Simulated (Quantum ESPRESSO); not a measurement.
**SiTe6: band structure with LDA**

Crystal: SiTe6.

```
Si Te
1.0
     5.99508    0.00000    0.00000
     0.00000    5.99508    0.00000
     0.00000    0.00000    5.99508
Si Te
1 6
Direct
  0.00000 0.00000 0.00000
  0.19851 0.50000 0.50000
  0.50000 0.80149 0.50000
  0.50000 0.19851 0.50000
  0.80149 0.50000 0.50000
  0.50000 0.50000 0.19851
  0.50000 0.50000 0.80149
```

The cell was built by a generator and needn't be a form met in nature.

| Item | Value |
| --- | --- |
| Program | Quantum ESPRESSO 7.5 |
| Task | band structure |
| Functional | LDA |
| Potentials or basis | SSSP 1.3 efficiency PBE |
| Cutoff | 748 eV |
| Density cutoff | 5987 eV |
| k mesh | 5 × 5 × 5 |
| Occupations | cold, width 0.2 eV |
| Spin | no spin polarisation |
| Form of the LDA correlation | PZ81 |
| Mixing beta | 0.5 |
| Most SCF iterations | 120 |
| SCF threshold | 1.4e-09 Ry |

```yaml
Pressure: 51.5 GPa
Largest_force: 7.388 eV/Å
Band_gap_on_the_k_mesh: none (metal or under the smearing width)
```

Forces on the atoms (eV/Å):
```
Si   0.000  0.000  0.000
Te  -7.388  0.000  0.000
Te   0.000  7.388  0.000
Te   0.000 -7.388  0.000
Te   7.388  0.000  0.000
Te   0.000  0.000 -7.388
Te   0.000  0.000  7.388
```

Levels at the corners of the path, in eV from the Fermi level:
| point | band 17 | band 18 | band 19 | band 20 | band 21 | band 22 | band 23 | band 24 |
| --- | --- | --- | --- | --- | --- | --- | --- | --- |
| Γ | -2.99 | -0.38 | -0.38 | 0.21 | 0.21 | 0.21 | 1.72 | 1.72 |
| X | -0.51 | -0.51 | -0.49 | -0.29 | 0.07 | 0.07 | 1.23 | 1.23 |
| M | -0.53 | -0.48 | -0.34 | -0.33 | -0.33 | 0.87 | 1.06 | 1.06 |
| Γ | -2.99 | -0.38 | -0.38 | 0.21 | 0.21 | 0.21 | 1.72 | 1.72 |
| R | -0.79 | -0.72 | -0.72 | -0.72 | 0.01 | 0.01 | 0.01 | 1.26 |
| X | -0.51 | -0.51 | -0.49 | -0.29 | 0.07 | 0.07 | 1.23 | 1.23 |
| M | -0.53 | -0.48 | -0.34 | -0.33 | -0.33 | 0.87 | 1.06 | 1.06 |
| R | -0.79 | -0.72 | -0.72 | -0.72 | 0.01 | 0.01 | 0.01 | 1.26 |

Wall time 2.7 min on 1 thread of AMD EPYC 9R45 96-Core Processor (Zen 5) (shared host), peak memory 0.84 GiB.

Caveat: the potentials were made for another functional, which shifts forces and pressure; the pressure on the cell as given is tens of GPa; some levels on the path didn't converge; spin-orbit coupling is left out, which moves the levels of the heavy elements.
